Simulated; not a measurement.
Run this with the program through its Python package and show what comes out.

Script `ch5bn2.py`:
```python
"""X-H bond energies of CH5BN2 without relaxation."""

import dft as az


def energy(molecule, charge=0, unpaired=0):
    calc = molecule.calculation().basis(gaussian="6-31G*").functional("pbe0", dispersion="d4")
    if charge:
        calc = calc.charge(charge)
    if unpaired:
        calc = calc.spin("collinear", total=unpaired)
    return calc.run(threads=1, backend="cpu").report["free_energy_ev"]

def without(molecule, index):
    rest = az.Crystal.molecule()
    for i, site in enumerate(molecule.cartesian_sites):
        if i != index:
            rest = rest.atom(site.symbol, site.position_ang)
    return rest


def main() -> None:
    geometry_ang = [
        ("N", (0.3676, 1.0904, -0.7269)),
        ("C", (-0.3132, -0.0251, -0.1239)),
        ("B", (0.6776, -1.0793, 0.3727)),
        ("N", (-0.0035, -0.0427, 1.2781)),
        ("H", (0.3655, 0.9452, -1.7846)),
        ("H", (-0.3285, 1.9613, -0.6093)),
        ("H", (-1.3055, -0.3149, -0.444)),
        ("H", (1.4626, -1.9937, 0.2375)),
        ("H", (-0.8341, -0.5875, 1.7832)),
    ]
    molecule = az.Crystal.molecule()
    for symbol, xyz in geometry_ang:
        molecule = molecule.atom(symbol, xyz)

    whole = energy(molecule, 0)
    hydrogen = energy(az.Crystal.molecule().atom("H", (0, 0, 0)), 0, 1)
    print(f"E(molecule) = {whole:.5f} eV, E(H) = {hydrogen:.5f} eV")
    for index in [5, 6, 7]:
        radical = energy(without(molecule, index), 0, 1)
        print(f"H{index}: homolysis {(radical + hydrogen - whole):.3f} eV")


if __name__ == "__main__":
    main()
```

Output of `python ch5bn2.py`:
```text
E(molecule) = -4766.64999 eV, E(H) = -13.58146 eV
H5: homolysis 3.975 eV
H6: homolysis 4.330 eV
H7: homolysis 4.722 eV
```

Caveats:
- These settings explore the input space; basis and method may be short of convergence.
- The geometry is a force-field or estimated start, not a minimum of this method, and the basis set is short of its limit. All parts are taken at fixed geometry, without zero-point energy.
- It ran for 8.6 s on 1 thread of Arm Neoverse V2, on a shared host, peak memory 0.21 GiB.
